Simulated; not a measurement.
# PH2Br: what a guessed cell relaxes into, part 2 of 3

The task: take a trial cell of PH2Br to zero force and stress.

DFT PBE+D3(BJ), scalar-relativistic, plane waves, PAW.

**4. Final relaxation**

The end of the coarse run is made exact in the group found at a tolerance of 0.06 Å and reduced to its primitive cell.

File input.yaml:

```yaml
crystal:
  lattice:
    - [4.0250606767, 0.0, 0.0]
    - [0.0, 4.0250606767, 0.0]
    - [0.0, 0.0, 3.1363713517]
  atoms:
    - { symbol: H, position: [0.5, 0.0, 0.0] }
    - { symbol: H, position: [0.0, 0.5, 0.0] }
    - { symbol: P, position: [0.5, 0.5, 0.5] }
    - { symbol: Br, position: [0.0, 0.0, 0.0] }
basis:
  ecutwfc: 420
kpoints:
  mp_grid: { grid: [12, 12, 14] }
hamiltonian:
  xc: pbe
  dispersion: d3bj
scf:
  occupations: { method: gaussian, width: 0.1 }
output:
  forces: true
  stress: true
  eigenvalues: true
relax:
  adjacent_minimum: "off"
  f_tol: 0.01
  max_steps: 80
  cell: { stress_tol: 0.05 }
```

Started as:

```bash
> dft run input.yaml --threads 1 --pin off --max-ram 2560MiB --backend cpu --events-out ev --progress --plain --runs-dir out
```

Output:

```text
Warning: RAYON_NUM_THREADS=1 ignored (pool sized by the plan → 1); use --threads N
Engine: dft, aarch64-unknown-linux-gnu
Pseudopotentials: kind: paw
Pseudopotential: H, paw, valence charge 1, recommended cutoff 420 eV (normal), H.paw
Pseudopotential: P, paw, valence charge 5, recommended cutoff 420 eV (normal), P.paw
Pseudopotential: Br, paw, valence charge 7, recommended cutoff 420 eV (normal), Br.paw
Functional definition: PBE
  parameter kappa = 0.804
  parameter beta = 0.06672455060314922
  exchange = pbe_x(kappa = kappa, mu = beta*pi^2/3)
  correlation = pbe_c(beta = beta)
Crystal: 4 atoms, lattice volume = 50.813 Å³
Basis set: ecut = 420 eV, 1003 PW (Γ), exchange–correlation on 54×54×48 points (8 copies of the dense FFT grid, shifted against one another)
Bands: 11, of which v1, the nominal top of the filled ones, is band 7 counted from 1 (6 counted from 0)
Symmetry: 16 space group operations
Space group: P4/mmm (ITA 123), of the structure as read, at distance tolerance 3.7e-5 Å
k-points: 224 of 2016
Non-local potential: H, projectors of the file, l = 0: 2, l = 1: 1
Non-local potential: P, projectors of the file, l = 0: 2, l = 1: 2, l = 2: 2
Non-local potential: Br, projectors of the file, l = 0: 2, l = 1: 2, l = 2: 2
PAW form: soft (Blöchl's): semilocal exchange-correlation on the pseudo side does not see the compensation charge
PAW one-centre angular grid: H, 110 points (default); XC on 64 Gauss nodes
PAW one-centre angular grid: P, 110 points (default); XC on 64 Gauss nodes
PAW one-centre angular grid: Br, 110 points (default); XC on 64 Gauss nodes
Initial density: superposition of atomic densities (neutral atoms: chi_scale 0, normalization atom), corrected by the library's trained network
Initial wavefunctions: pseudopotential atomic-orbital guess
Functional: x = pbe(κ = 0.804, μ = 0.2195149727645171), c = pbe(β = 0.06672455060314922)
SCF iter   1: F=—  HF=-3566.408056 eV  |F-HF|=—  |Δ(HF+E_count)|=         —  Δρ=3.86e-3  dr2=1.33e-2  ethr=1.77e-3  ⟨swp⟩=6.8  Hψ=17820  notcnv=0
preconditioner: auto → none  [metal: Δε(μ)=0.011 eV  Ē_g=9.576 eV  σ=0.100 eV  W_gap=0.06  n_scr=6 (ndim 8)  ℏωp=19.5 eV  f_vac=0.000  D(μ)=2.40/eV (n_scr^D=18)  sad-step TF]
SCF iter   2: F=—  HF=-3566.407359 eV  |F-HF|=—  |Δ(HF+E_count)|=   6.96e-4  Δρ=2.86e-3  dr2=8.35e-3  ethr=9.47e-5  ⟨swp⟩=2.1  Hψ=5130  notcnv=0  defer=1
SCF iter   3: F=—  HF=-3566.406133 eV  |F-HF|=—  |Δ(HF+E_count)|=   1.23e-3  Δρ=5.56e-4  dr2=3.31e-4  ethr=5.96e-5  ⟨swp⟩=1.9  Hψ=3276  notcnv=0  defer=1
SCF iter   4: F=—  HF=-3566.406119 eV  |F-HF|=—  |Δ(HF+E_count)|=   1.44e-5  Δρ=1.49e-4  dr2=8.85e-6  ethr=2.36e-6  ⟨swp⟩=2.7  Hψ=4128  notcnv=0  defer=1
SCF iter   5: F=—  HF=-3566.406131 eV  |F-HF|=—  |Δ(HF+E_count)|=   1.20e-5  Δρ=2.90e-5  dr2=4.95e-7  ethr=6.32e-8  ⟨swp⟩=2.5  Hψ=4078  notcnv=0  defer=1
SCF iter   6: F=-3566.406131 eV  HF=-3566.406131 eV  |F-HF|=2.46e-8  |Δ(HF+E_count)|=   1.06e-7  Δρ=8.54e-6  dr2=4.77e-8  ethr=7.14e-10  ⟨swp⟩=8.6  Hψ=15299  notcnv=0
WARN: dispersion: an atom stands within reach of a switch of its C6 between two reference coordination numbers of its element: through that C6 alone, e_disp changes by 0.025 eV or more while the distances to its neighbours run over a stretch of 0.05 Å that contains this geometry (sites counted from 0 in the run's list of atoms or, in a supercell that it derives, in that cell's: here a list of 4) — site 2 (P): coordination number 2.453 (about 2.02 to 2.89 with every neighbour 0.05 Å farther or nearer), switch near 2.498 between the references 2.010 (weight 0.59) and 2.986 (weight 0.41), e_disp changing by some 0.03 eV. This is how the published method behaves, and the energy and the forces stay consistent. Where you compare this geometry's total energy with another's, compare their components.e_disp too, and, where the geometries are yours to choose, keep both on one side of the switch, which a site's coordination number tells: a relaxation that ends in reach of it can search the other side under relax.adjacent_minimum: search, except where no move that the cell, the constraints and the symmetry allow carries the atom there
SCF 1 converged in 6 iterations: F = -3566.406131 eV  dr2 = 4.77e-8
relax step   1: F+E_penalty+E_count = -3566.40613115 eV  Δ(F+E_penalty+E_count) = +0.000e0 eV  max|allowed force component| = 9.417e-30 eV/Å  Δτ_max = 0.0000 Å  P = -1.147 GPa  Ω = 50.813 Å³  (6 SCF iters, dr2 threshold 1.00e-7 eV, accepted)
Crystal: 4 atoms, lattice volume = 49.222 Å³
Basis set: ecut = 420 eV, 987 PW (Γ), exchange–correlation on 54×54×48 points (8 copies of the dense FFT grid, shifted against one another)
Initial density: handed on by an earlier stage of this run
Initial wavefunctions: those handed on with the density
iter 1 solved again at ethr=4.00e-5 eV; its pass at ethr=3.10e-3 eV (dr2=5.60e-3 eV) is discarded
SCF iter   1: F=—  HF=-3566.417255 eV  |F-HF|=—  |Δ(HF+E_count)|=         —  Δρ=2.23e-3  dr2=5.64e-3  ethr=4.00e-5  ⟨swp⟩=2.1  Hψ=21228  notcnv=0
preconditioner: auto → none  [metal: Δε(μ)=0.003 eV  Ē_g=9.724 eV  σ=0.100 eV  W_gap=0.02  n_scr=6 (ndim 8)  ℏωp=19.8 eV  f_vac=0.000  D(μ)=2.50/eV (n_scr^D=26)]
SCF iter   2: F=—  HF=-3566.416041 eV  |F-HF|=—  |Δ(HF+E_count)|=   1.21e-3  Δρ=1.05e-3  dr2=1.13e-3  ethr=4.00e-5  ⟨swp⟩=1.1  Hψ=2541  notcnv=0
SCF iter   3: F=—  HF=-3566.415828 eV  |F-HF|=—  |Δ(HF+E_count)|=   2.12e-4  Δρ=1.75e-4  dr2=2.04e-5  ethr=8.09e-6  ⟨swp⟩=2.3  Hψ=3704  notcnv=0
SCF iter   4: F=—  HF=-3566.415822 eV  |F-HF|=—  |Δ(HF+E_count)|=   5.96e-6  Δρ=7.14e-5  dr2=4.74e-6  ethr=1.46e-7  ⟨swp⟩=2.2  Hψ=4121  notcnv=0
SCF iter   5: F=—  HF=-3566.415821 eV  |F-HF|=—  |Δ(HF+E_count)|=   1.19e-6  Δρ=2.93e-5  dr2=8.14e-7  ethr=3.38e-8  ⟨swp⟩=1.7  Hψ=3199  notcnv=0
SCF iter   6: F=-3566.415821 eV  HF=-3566.415821 eV  |F-HF|=1.64e-8  |Δ(HF+E_count)|=   2.16e-7  Δρ=4.82e-6  dr2=2.02e-8  ethr=2.86e-9  ⟨swp⟩=7.0  Hψ=14229  notcnv=0
WARN: dispersion: an atom stands within reach of a switch of its C6 between two reference coordination numbers of its element: through that C6 alone, e_disp changes by 0.025 eV or more while the distances to its neighbours run over a stretch of 0.05 Å that contains this geometry (sites counted from 0 in the run's list of atoms or, in a supercell that it derives, in that cell's: here a list of 4) — site 2 (P): coordination number 2.748 (about 2.26 to 3.23 with every neighbour 0.05 Å farther or nearer), switch near 2.498 between the references 2.986 (weight 0.88) and 2.010 (weight 0.12), e_disp changing by some 0.04 eV. This is how the published method behaves, and the energy and the forces stay consistent. Where you compare this geometry's total energy with another's, compare their components.e_disp too, and, where the geometries are yours to choose, keep both on one side of the switch, which a site's coordination number tells: a relaxation that ends in reach of it can search the other side under relax.adjacent_minimum: search, except where no move that the cell, the constraints and the symmetry allow carries the atom there
SCF 2 converged in 6 iterations: F = -3566.415821 eV  dr2 = 2.02e-8
relax step   2: F+E_penalty+E_count = -3566.41582072 eV  Δ(F+E_penalty+E_count) = -9.690e-3 eV  max|allowed force component| = 8.505e-30 eV/Å  Δτ_max = 0.0000 Å  P = -1.100 GPa  Ω = 49.222 Å³  energy of the carried Pulay correction = +7.883e-4 eV  (6 SCF iters, dr2 threshold 4.00e-7 eV, accepted)
Crystal: 4 atoms, lattice volume = 42.727 Å³
Basis set: ecut = 420 eV, 825 PW (Γ), exchange–correlation on 54×54×48 points (8 copies of the dense FFT grid, shifted against one another)
iter 1 solved again at ethr=4.65e-4 eV; its pass at ethr=3.10e-3 eV (dr2=6.51e-2 eV) is discarded
SCF iter   1: F=—  HF=-3566.368237 eV  |F-HF|=—  |Δ(HF+E_count)|=         —  Δρ=8.71e-3  dr2=6.54e-2  ethr=4.65e-4  ⟨swp⟩=1.1  Hψ=22325  notcnv=0
preconditioner: auto → none  [metal: Δε(μ)=0.012 eV  Ē_g=10.444 eV  σ=0.100 eV  W_gap=0.07  n_scr=6 (ndim 8)  ℏωp=21.3 eV  f_vac=0.000  D(μ)=2.56/eV (n_scr^D=26)]
SCF iter   2: F=—  HF=-3566.353393 eV  |F-HF|=—  |Δ(HF+E_count)|=   1.48e-2  Δρ=4.07e-3  dr2=1.25e-2  ethr=4.65e-4  ⟨swp⟩=1.1  Hψ=2519  notcnv=0
SCF iter   3: F=—  HF=-3566.350565 eV  |F-HF|=—  |Δ(HF+E_count)|=   2.83e-3  Δρ=5.11e-4  dr2=7.51e-5  ethr=8.95e-5  ⟨swp⟩=2.5  Hψ=3715  notcnv=0
SCF iter   4: F=—  HF=-3566.350559 eV  |F-HF|=—  |Δ(HF+E_count)|=   6.36e-6  Δρ=1.31e-4  dr2=1.27e-5  ethr=5.37e-7  ⟨swp⟩=2.4  Hψ=4524  notcnv=0
SCF iter   5: F=—  HF=-3566.350556 eV  |F-HF|=—  |Δ(HF+E_count)|=   3.08e-6  Δρ=2.99e-5  dr2=5.47e-7  ethr=9.09e-8  ⟨swp⟩=2.1  Hψ=3684  notcnv=0
SCF iter   6: F=-3566.350555 eV  HF=-3566.350555 eV  |F-HF|=5.48e-9  |Δ(HF+E_count)|=   1.32e-7  Δρ=5.20e-6  dr2=1.34e-8  ethr=2.86e-9  ⟨swp⟩=7.7  Hψ=15068  notcnv=0
SCF 3 converged in 6 iterations: F = -3566.350555 eV  dr2 = 1.34e-8
relax step   3: F+E_penalty+E_count = -3566.35055544 eV  Δ(F+E_penalty+E_count) = +6.527e-2 eV  max|allowed force component| = 2.514e-30 eV/Å  Δτ_max = 0.0000 Å  P = +6.830 GPa  Ω = 42.727 Å³  energy of the carried Pulay correction = +4.250e-3 eV  (6 SCF iters, dr2 threshold 4.00e-7 eV, rejected (line search))
[... 15 lines left out ...]
relax step   4: F+E_penalty+E_count = -3566.42460947 eV  Δ(F+E_penalty+E_count) = -8.789e-3 eV  max|allowed force component| = 9.090e-31 eV/Å  Δτ_max = 0.0000 Å  P = -1.160 GPa  Ω = 48.183 Å³  energy of the carried Pulay correction = +1.309e-3 eV  (9 SCF iters, accepted)
[... 12 lines left out ...]
relax step   5: F+E_penalty+E_count = -3566.42335344 eV  Δ(F+E_penalty+E_count) = +1.256e-3 eV  max|allowed force component| = 6.379e-31 eV/Å  Δτ_max = 0.0000 Å  P = +1.885 GPa  Ω = 45.508 Å³  energy of the carried Pulay correction = +2.703e-3 eV  (6 SCF iters, dr2 threshold 4.00e-7 eV, rejected (line search))
[... 13 lines left out ...]
relax step   6: F+E_penalty+E_count = -3566.43031267 eV  Δ(F+E_penalty+E_count) = -5.703e-3 eV  max|allowed force component| = 4.462e-30 eV/Å  Δτ_max = 0.0000 Å  P = -0.236 GPa  Ω = 47.120 Å³  energy of the carried Pulay correction = +1.853e-3 eV  (8 SCF iters, accepted)
[... 13 lines left out ...]
relax step   7: F+E_penalty+E_count = -3566.43059413 eV  Δ(F+E_penalty+E_count) = -2.815e-4 eV  max|allowed force component| = 8.505e-31 eV/Å  Δτ_max = 0.0000 Å  P = +0.010 GPa  Ω = 46.903 Å³  energy of the carried Pulay correction = +1.965e-3 eV  (6 SCF iters, dr2 threshold 2.38e-7 eV, accepted)
Initial wavefunctions: pseudopotential atomic-orbital guess (no wavefunctions were taken with the density)
iter 1 solved again at ethr=8.14e-7 eV; its pass at ethr=3.10e-3 eV (dr2=1.14e-4 eV) is discarded
SCF iter   1: F=—  HF=-3566.428941 eV  |F-HF|=—  |Δ(HF+E_count)|=         —  Δρ=1.32e-4  dr2=1.11e-6  ethr=8.14e-7  ⟨swp⟩=3.9  Hψ=26041  notcnv=0
preconditioner: auto → none  [metal: Δε(μ)=0.007 eV  Ē_g=9.978 eV  σ=0.100 eV  W_gap=0.04  n_scr=6 (ndim 8)  ℏωp=20.3 eV  f_vac=0.000  D(μ)=2.37/eV (n_scr^D=18)]
SCF iter   2: F=—  HF=-3566.428933 eV  |F-HF|=—  |Δ(HF+E_count)|=   7.54e-6  Δρ=6.67e-5  dr2=2.54e-7  ethr=7.92e-9  ⟨swp⟩=2.7  Hψ=4437  notcnv=0
SCF iter   3: F=—  HF=-3566.428935 eV  |F-HF|=—  |Δ(HF+E_count)|=   1.61e-6  Δρ=4.22e-6  dr2=4.55e-9  ethr=1.82e-9  ⟨swp⟩=2.2  Hψ=4040  notcnv=0
SCF iter   4: F=—  HF=-3566.428935 eV  |F-HF|=—  |Δ(HF+E_count)|=   1.96e-9  Δρ=6.68e-7  dr2=9.88e-11  ethr=3.25e-11  ⟨swp⟩=2.4  Hψ=4077  notcnv=0
iter 5 did not close the SCF: its close was put off for the readings that it lacked (scf_convergence_deferred on its scf_iter line)
SCF iter   5: F=-3566.428935 eV  HF=-3566.428935 eV  |F-HF|=1.82e-12  |Δ(HF+E_count)|=  5.41e-11  Δρ=1.09e-7  dr2=3.41e-12  ethr=1.00e-12  ⟨swp⟩=2.4  Hψ=4185  notcnv=0
SCF iter   6: F=-3566.428935 eV  HF=-3566.428935 eV  |F-HF|=4.55e-13  |Δ(HF+E_count)|=  1.36e-12  Δρ=2.27e-8  dr2=1.19e-13  ethr=1.00e-12  ⟨swp⟩=4.7  Hψ=12181  notcnv=0
SCF 8 converged in 6 iterations: F = -3566.428935 eV  dr2 = 1.19e-13
relax step   8: F+E_penalty+E_count = -3566.42893467 eV  Δ(F+E_penalty+E_count) = +1.659e-3 eV  max|allowed force component| = 8.936e-31 eV/Å  Δτ_max = 0.0000 Å  P = -0.014 GPa  Ω = 46.903 Å³  stress off target by 2.54e-2 GPa  SCF on the basis re-selected at this cell (its energy is not comparable with the rows above)  (6 SCF iters)
basis re-selected at this cell: Δ(F+E_penalty+E_count) = +1.659e-3 eV, ΔP = -0.023 GPa vs the last step (what re-selecting the basis moved, of the pressure what is left beyond the Pulay correction that the steps carried, after the strain that the cell walked since its last selection, with what the two solves' SCF thresholds leave and, on support functions, any second-order correction that the steps lacked; it is no measure of the basis error at this ecutwfc). This SCF's stress stands 2.54e-2 GPa from its target on what of the cell is left free (relax.cell.stress_tol is 5.00e-2 GPa) and its largest allowed force component is 8.94e-31 eV/Å (relax.f_tol is 1.00e-2 eV/Å): within both
SCF converged after 6 iterations
Free energy (F): -3566.428935 eV
Harris-Foulkes:  -3566.428935 eV  (|F-HF|=4.55e-13)
Internal energy: -3566.417085 eV  (E = F + TS)
E sigma→0 (E₀):  -3566.423010 eV
Entropy (-TS):   -0.011850 eV (-2.963 meV/atom)
Fermi energy:    7.105331 eV
--- Per-component energies (eV) ---
  E_band       = 8.358425
  E_kinetic    = 223.210795
  E_local      = -197.295404  (includes V_loc(G=0)·N_el)
  E_nonlocal   = 107.019925
  E_hartree    = 39.139266
  E_xc         = -339.475865
  E_vxc        = -182.306752  (∫ρ·V_xc dr)
  E_paw        = -2817.241496  (= ΣΔE_a)
  E_vpaw       = -20.546907  (= ΣTr[D̂ρ^β])
  E_aug_tail   = -0.001763  (compensation charges beyond the density's cutoff)
  E_ewald      = -580.910061
  E_disp       = -0.862481  (pairwise vdW)
  E_smearing   = -0.011850  (= −TS)
  E_closure    = 0.000000  (closes the sum)
  Σ components = -3566.428935   (vs F -3566.428935, Δ=0.00e0)
--- Forces (eV/Å), atoms counted from 1 ---
  atom   1  H     -0.00000000    -0.00000000     0.00000000
  atom   2  H      0.00000000     0.00000000     0.00000000
  atom   3  P     -0.00000000    -0.00000000     0.00000000
  atom   4  Br     0.00000000    -0.00000000     0.00000000
  max |Σ_I F_I| component: 3.94e-31 eV/Å
--- Stress (GPa, compression-positive) ---
       -0.007745       0.000000       0.000000
        0.000000      -0.007745      -0.000000
        0.000000      -0.000000      -0.025423
  P = ⅓ Tr σ = -0.0136 GPa (-0.136 kbar)
--- Band table (eV; the first three rows and the last of 224) ---
  k-point 0: bands = ["-10.4331", "-2.9696", "1.8736", "1.8736", "3.5603", "5.5180", "7.5387", "8.0209", "8.0209", "10.1809", "12.9413"]
  k-point 1: bands = ["-10.3875", "-2.9311", "1.9270", "1.9270", "3.6080", "5.0364", "7.5462", "8.0117", "8.0117", "10.0170", "13.4320"]
  k-point 2: bands = ["-10.2555", "-2.8257", "2.0836", "2.0836", "3.7459", "4.0472", "7.2082", "7.9730", "7.9730", "9.7983", "14.6782"]
  k-point 223: bands = ["-8.5512", "-1.1933", "-0.2308", "-0.2308", "1.4002", "3.3331", "5.0192", "5.0192", "12.0687", "12.0687", "18.0290"]
--- Relaxed structure (7 steps of the walk, 5 accepted, 1 SCFs on fresh bases) ---
  F+E_penalty+E_count = -3566.42893467 eV   max|allowed force component| = 8.936e-31 eV/Å   (the final SCF, on the basis selected at the relaxed cell)
  cell:  # Å, volume = 46.9034 Å³
    - [3.9190733312275183, -1.048859872990309e-85, -8.999615404486038e-33]
    - [-1.6743469566154285e-33, 3.9190733312275183, 3.4598810158185996e-33]
    - [-6.849512690802186e-33, 2.6959771715046234e-33, 3.0537777498737317]
  atoms:
    - { symbol: H, position: [0.5, -8.924123664973641e-34, -2.2453181614125915e-34] }
    - { symbol: H, position: [-9.486972540295059e-35, 0.5, 1.1470207152946324e-34] }
    - { symbol: P, position: [0.5, 0.5, 0.49999999999999994] }
    - { symbol: Br, position: [5.726432970599216e-34, 1.3517492077972036e-33, 4.349863554342409e-34] }
```

It took 69 s on 1 thread of Arm Neoverse V2, shared host; peak memory 0.41 GiB.

Step by step:

```
step  E - E(step 1) (eV/cell)  largest force component (eV/Å)  pressure (GPa)  volume (Å³)
   1                   0.0000                          0.0000           -1.15        50.81
   2                  -0.0097                          0.0000           -1.10        49.22
   3                   0.0556                          0.0000            6.83        42.73
   4                  -0.0185                          0.0000           -1.16        48.18
   5                  -0.0172                          0.0000            1.88        45.51
   6                  -0.0242                          0.0000           -0.24        47.12
   7                  -0.0245                          0.0000            0.01        46.90
   8                  -0.0228                          0.0000           -0.01        46.90
```

Step 1 is the start. Step 8 repeats the geometry before it on a plane-wave basis chosen anew for that cell, so its energy need not be comparable with the rows above. Steps 3, 5 were tried and not accepted.

|  | before | after | change |
| --- | --- | --- | --- |
| a (Å) | 4.025 | 3.919 | -2.6 % |
| b (Å) | 4.025 | 3.919 | -2.6 % |
| c (Å) | 3.136 | 3.054 | -2.6 % |
| volume (Å³/atom) | 12.70 | 11.73 | -7.7 % |
| shortest distance (Å) | 2.013 | 1.960 | -2.6 % |
| space group (0.01 Å) | P4/mmm | P4/mmm | same |

The run keeps the 16 symmetry operations of the start, so it could not have lowered the symmetry.

(Part 2 of 3 ends here.)
